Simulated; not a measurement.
# Mg5NiTe6: from a guess to a relaxed structure

Aim: relax a trial structure of Mg5NiTe6 and see where it ends.

Program: an electronic-structure code. Level of theory: DFT PBE, scalar-relativistic, plane waves, PAW. These are calculated values, not measurements.

### Step 1. The system as given

Symmetry: P-3m1, No. 164, trigonal system. Conventional cell: a = 4.415 Å, b = 4.415 Å, c = 17.919 Å, α = 90.00°, β = 90.00°, γ = 120.00°. Mg (site symmetry 3m) has 6 Te at 2.95 Å and 2 Mg at 2.99 Å as nearest neighbours. Mg (site symmetry -3m) is surrounded by 6 Te at 2.95 Å and 2 Mg at 2.99 Å. Mg (site symmetry 3m) is surrounded by 6 Te at 2.95 Å and 1 Mg at 2.99 Å and 1 Ni at 2.99 Å. Ni (site symmetry -3m) has 6 Te at 2.95 Å and 2 Mg at 2.99 Å as nearest neighbours. Te (site symmetry 3m) has 6 Mg at 2.95 Å as nearest neighbours. Around Te (site symmetry 3m) lie 3 Ni at 2.95 Å and 3 Mg at 2.95 Å.

Coordinates:

```cif
data_structure
_symmetry_space_group_name_H-M 'P 1'
_symmetry_Int_Tables_number 1
_cell_length_a 4.4146
_cell_length_b 4.4146
_cell_length_c 17.9195
_cell_angle_alpha 90.000
_cell_angle_beta 90.000
_cell_angle_gamma 120.000
_cell_volume 302.44
loop_
_atom_site_label
_atom_site_type_symbol
_atom_site_fract_x
_atom_site_fract_y
_atom_site_fract_z
_atom_site_occupancy
Mg1 Mg 0.00000 0.00000 0.83333 1
Mg2 Mg 0.00000 0.00000 0.16667 1
Mg3 Mg 0.00000 0.00000 0.00000 1
Mg4 Mg 0.00000 0.00000 0.33333 1
Mg5 Mg 0.00000 0.00000 0.66667 1
Ni1 Ni 0.00000 0.00000 0.50000 1
Te1 Te 0.33333 0.66667 0.91667 1
Te2 Te 0.33333 0.66667 0.25000 1
Te3 Te 0.33333 0.66667 0.58333 1
Te4 Te 0.66667 0.33333 0.08333 1
Te5 Te 0.66667 0.33333 0.41667 1
Te6 Te 0.66667 0.33333 0.75000 1
```

The start is an ordering of an alloy on its end members' structure types: elements ordered on the sites of the NiTe type, Ni/Mg on Ni (P-3m1, No. 164).

### Step 2. A first look at the guess

File input.yaml:

```yaml
crystal:
  lattice:
    - [4.41460704, 0.0, 0.0]
    - [-2.20730352, 3.82316184, 0.0]
    - [0.0, 0.0, 17.91948942]
  atoms:
    - { symbol: Mg, position: [0.0, 0.0, 0.83333333] }
    - { symbol: Mg, position: [0.0, 0.0, 0.16666667] }
    - { symbol: Mg, position: [0.0, 0.0, 0.0] }
    - { symbol: Mg, position: [0.0, 0.0, 0.33333333] }
    - { symbol: Mg, position: [0.0, 0.0, 0.66666667] }
    - { symbol: Ni, position: [0.0, 0.0, 0.5], spin: 2.0 }
    - { symbol: Te, position: [0.33333333, 0.66666667, 0.91666667] }
    - { symbol: Te, position: [0.33333333, 0.66666667, 0.25] }
    - { symbol: Te, position: [0.33333333, 0.66666667, 0.58333333] }
    - { symbol: Te, position: [0.66666667, 0.33333333, 0.08333333] }
    - { symbol: Te, position: [0.66666667, 0.33333333, 0.41666667] }
    - { symbol: Te, position: [0.66666667, 0.33333333, 0.75] }
basis:
  ecutwfc: 420
kpoints:
  mp_grid: { grid: [6, 6, 1] }
hamiltonian:
  xc: pbe
scf:
  occupations: { method: gaussian, width: 0.1 }
  lower_state_search: "off"
output:
  forces: true
  stress: true
  eigenvalues: true
  populations: true
magnetization:
  spin_polarized: true
```

The run is started by

```console
$ dft run input.yaml --threads 1 --pin off --max-ram 2560MiB --backend cpu --events-out ev --progress --plain --runs-dir out
```

The program printed (excerpt; [...] marks lines left out):

```text
Warning: RAYON_NUM_THREADS=1 ignored (pool sized by the plan → 1); use --threads N
[...]
Pseudopotentials: kind: paw
Pseudopotential: Mg, paw, valence charge 10, recommended cutoff 420 eV (normal), Mg.paw
Pseudopotential: Ni, paw, valence charge 18, recommended cutoff 420 eV (normal), Ni.paw
Pseudopotential: Te, paw, valence charge 16, recommended cutoff 420 eV (normal), Te.paw
Functional definition: PBE
[...]
Crystal: 12 atoms, lattice volume = 302.441 Å³
Basis set: ecut = 420 eV, 5945 PW (Γ), exchange–correlation on 60×60×240 points (8 copies of the dense FFT grid, shifted against one another)
Bands: 100, of which v1, the nominal top of the filled ones, is band 82 counted from 1 (81 counted from 0)
[...]
--- Stress (GPa, compression-positive) ---
       -1.667346      -0.000000       0.000000
        0.000000      -1.667346       0.000000
        0.000000      -0.000000       6.178033
  P = ⅓ Tr σ = 0.9478 GPa (9.478 kbar)
--- Band table (eV; the first three rows and the last of 14) ---
[...]
--- Löwdin populations: 12 sites ---
  site symbol       q [e]    m [muB]
     0     Mg      8.6902     0.0045
     1     Mg      8.6902     0.0045
     2     Mg      8.6871     0.0014
     3     Mg      8.6824     0.0036
     4     Mg      8.6824     0.0036
     5     Ni     17.4727     1.0326
     6     Te     17.0832     0.0199
     7     Te     17.0513     0.0597
     8     Te     16.7504     0.3562
     9     Te     17.0832     0.0199
    10     Te     16.7504     0.3562
    11     Te     17.0513     0.0597
  spilling = 0.008080 (of n_electrons = 164.000000)
```

Wall time 95 s (1 thread of Intel Xeon at 2.50GHz (Skylake/Cascade Lake), shared host); peak memory 0.86 GiB.

Per atom:

```tsv
atom	moment in the atom's sphere (μB)	Löwdin electrons
Mg1	0.01	8.69
Mg2	0.01	8.69
Mg3	0.00	8.69
Mg4	0.02	8.68
Mg5	0.02	8.68
Ni6	1.08	17.47
Te7	0.01	17.08
Te8	0.04	17.05
Te9	0.20	16.75
Te10	0.01	17.08
Te11	0.20	16.75
Te12	0.04	17.05
```

The Löwdin counts miss 1.32 of the 164 electrons, which the atomic orbitals do not span, so they are no charges.

Read-out: pressure 0.9 GPa, largest force 0.96 eV/Å, gap on this mesh none (metal). A cheap, loose relaxation comes first.

[end of part 1 of 3]
